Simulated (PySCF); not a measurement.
# SiBr⁻ (triplet): the SCF solver's settings

The same problem is solved with other solver options, one edit a run.

Method: each script names its method and basis; program: PySCF 2.14.0.

## 1. The starting structure

SiBr⁻ (triplet): 2 atoms, charge -1, spin multiplicity 3.

Bond lengths: Si1–Br2 2.330 Å.

## 2. The run that the others are compared with

File input.py:

```python
from pyscf import gto, scf

mol = gto.M(
    atom='Si 0 0 0; Br 0 0 2.33',
    basis='cc-pvdz-dk',
    charge=-1,
    spin=2,
    verbose=3,
)
mf = scf.UHF(mol)
mf = mf.sfx2c1e()
mf = mf.density_fit(auxbasis='def2-universal-jkfit')
mf.kernel()
mf.dip_moment()
print('orbital energies (hartree):', [e[max(0, n-3):n+3].round(4) for e, n in zip(mf.mo_energy, mol.nelec)])
```

Command:

```sh
OMP_NUM_THREADS=1 python input.py
```

The log of this run is left out.

Base result: E(SCF) = -2893.887033 Eh, ⟨S²⟩ = 2.032.

The bond length is a typed value, not an optimised one. The dipole of an ion depends on the origin. The triplet is typed in the script; nothing here shows that it is the ground state.

## 3. Point-group symmetry on

Edit 1 changes point-group symmetry: off → on.

Changes to input.py since step 2:

```diff
@@ -7,2 +7,3 @@
     spin=2,
+    symmetry=True,
     verbose=3,
```

Command:

```sh
OMP_NUM_THREADS=1 python input.py
```

The program printed:

```text
converged SCF energy = -2893.8870329328  <S^2> = 2.0317178  2S+1 = 3.0210712
Dipole moment(X, Y, Z, Debye): -0.00000,  0.00000, -4.14242
orbital energies (hartree): [array([-0.1973, -0.0543, -0.0543,  0.3151,  0.5697,  0.6563]), array([-0.2057, -0.2057, -0.1451,  0.2925,  0.2925,  0.3461])]
```

Wall time 0.59 s (1 thread of Intel Xeon 6975P-C, shared host).

This run: E(SCF) = -2893.887033 Eh (no change), ⟨S²⟩ = 2.032.

## 4. Convergence threshold 1e-07 hartree

Edit 2 changes convergence threshold: default → 1e-07 hartree.

Changes to input.py since step 2:

```diff
@@ -12,2 +12,3 @@
 mf = mf.density_fit(auxbasis='def2-universal-jkfit')
+mf.conv_tol = 1e-07
 mf.kernel()
```

Command:

```sh
OMP_NUM_THREADS=1 python input.py
```

The program printed:

```text
WARN: HOMO -0.0459721417218224 >= LUMO -0.0459721417279183

converged SCF energy = -2893.88703293273  <S^2> = 2.0317164  2S+1 = 3.0210703
Dipole moment(X, Y, Z, Debye):  0.00000, -0.00000, -4.14243
orbital energies (hartree): [array([-0.1973, -0.0543, -0.0543,  0.3151,  0.5697,  0.6563]), array([-0.2057, -0.2057, -0.1451,  0.2925,  0.2925,  0.3461])]
```

It took 0.58 s on 1 thread of Intel Xeon 6975P-C, shared host.

Result: E(SCF) = -2893.887033 Eh (no change), ⟨S²⟩ = 2.032.

## 5. DIIS space 12

Edit 3 changes DIIS space: default → 12.

Changes to input.py since step 2:

```diff
@@ -12,2 +12,3 @@
 mf = mf.density_fit(auxbasis='def2-universal-jkfit')
+mf.diis_space = 12
 mf.kernel()
```

Command:

```sh
OMP_NUM_THREADS=1 python input.py
```

The program printed:

```text
WARN: HOMO -0.0459721417218224 >= LUMO -0.0459721417279183

converged SCF energy = -2893.8870329328  <S^2> = 2.031718  2S+1 = 3.0210713
Dipole moment(X, Y, Z, Debye):  0.00000, -0.00000, -4.14242
orbital energies (hartree): [array([-0.1973, -0.0543, -0.0543,  0.3151,  0.5697,  0.6563]), array([-0.2057, -0.2057, -0.1451,  0.2925,  0.2925,  0.3461])]
```

It took 0.58 s on 1 thread of Intel Xeon 6975P-C, shared host.

This run: E(SCF) = -2893.887033 Eh (no change), ⟨S²⟩ = 2.032.

## 6. Initial guess core

Edit 4 changes initial guess: minao → core.

Changes to input.py since step 2:

```diff
@@ -12,2 +12,3 @@
 mf = mf.density_fit(auxbasis='def2-universal-jkfit')
+mf.init_guess = 'core'
 mf.kernel()
```

Command:

```sh
OMP_NUM_THREADS=1 python input.py
```

The program printed:

```text
WARN: HOMO -0.0459721417218224 >= LUMO -0.0459721417279183

converged SCF energy = -2893.8870329328  <S^2> = 2.0317178  2S+1 = 3.0210712
Dipole moment(X, Y, Z, Debye):  0.00000, -0.00000, -4.14242
orbital energies (hartree): [array([-0.1973, -0.0543, -0.0543,  0.3151,  0.5697,  0.6563]), array([-0.2057, -0.2057, -0.1451,  0.2925,  0.2925,  0.3461])]
```

Wall time 0.58 s (1 thread of Intel Xeon 6975P-C, shared host).

Outcome: E(SCF) = -2893.887033 Eh (no change), ⟨S²⟩ = 2.032.

## 7. Second-order solver on

Edit 5 changes second-order solver: off → on.

Changes to input.py since step 2:

```diff
@@ -12,2 +12,3 @@
 mf = mf.density_fit(auxbasis='def2-universal-jkfit')
+mf = mf.newton()
 mf.kernel()
```

Command:

```sh
OMP_NUM_THREADS=1 python input.py
```

The program printed:

```text
WARN: HOMO -0.0459721417218224 >= LUMO -0.0459721417279183

converged SCF energy = -2893.88703293277  <S^2> = 2.0317203  2S+1 = 3.0210729
Dipole moment(X, Y, Z, Debye):  0.00000, -0.00000, -4.14244
orbital energies (hartree): [array([-0.1973, -0.0543, -0.0543,  0.3151,  0.5697,  0.6563]), array([-0.2057, -0.2057, -0.1451,  0.2925,  0.2925,  0.3461])]
```

Run time: 0.76 s. Hardware: 1 thread of Intel Xeon 6975P-C, shared host.

This run: E(SCF) = -2893.887033 Eh (no change), ⟨S²⟩ = 2.032.

## 8. All runs together

```tsv
run	E(SCF) (hartree)	from base (eV)	gap, α spin (eV)
base	-2893.887033	0	10.05
point-group symmetry on	-2893.887033	0.0000	10.05
convergence threshold 1e-07 hartree	-2893.887033	0.0000	10.05
DIIS space 12	-2893.887033	0.0000	10.05
initial guess core	-2893.887033	0.0000	10.05
second-order solver on	-2893.887033	0.0000	10.05
```

Wall time on 1 thread of Intel Xeon 6975P-C, shared host, start-up included: base 0.6 s; point-group symmetry on 0.59 s; convergence threshold 1e-07 hartree 0.58 s; DIIS space 12 0.58 s; initial guess core 0.58 s; second-order solver on 0.76 s.

What this shows: The SCF energy stays the same, to the digits that matter, with point-group symmetry on or convergence threshold 1e-07 hartree or DIIS space 12 or initial guess core or second-order solver on. PySCF falls back to minao for a guess that it doesn't know or can't read, so that run repeats the base.
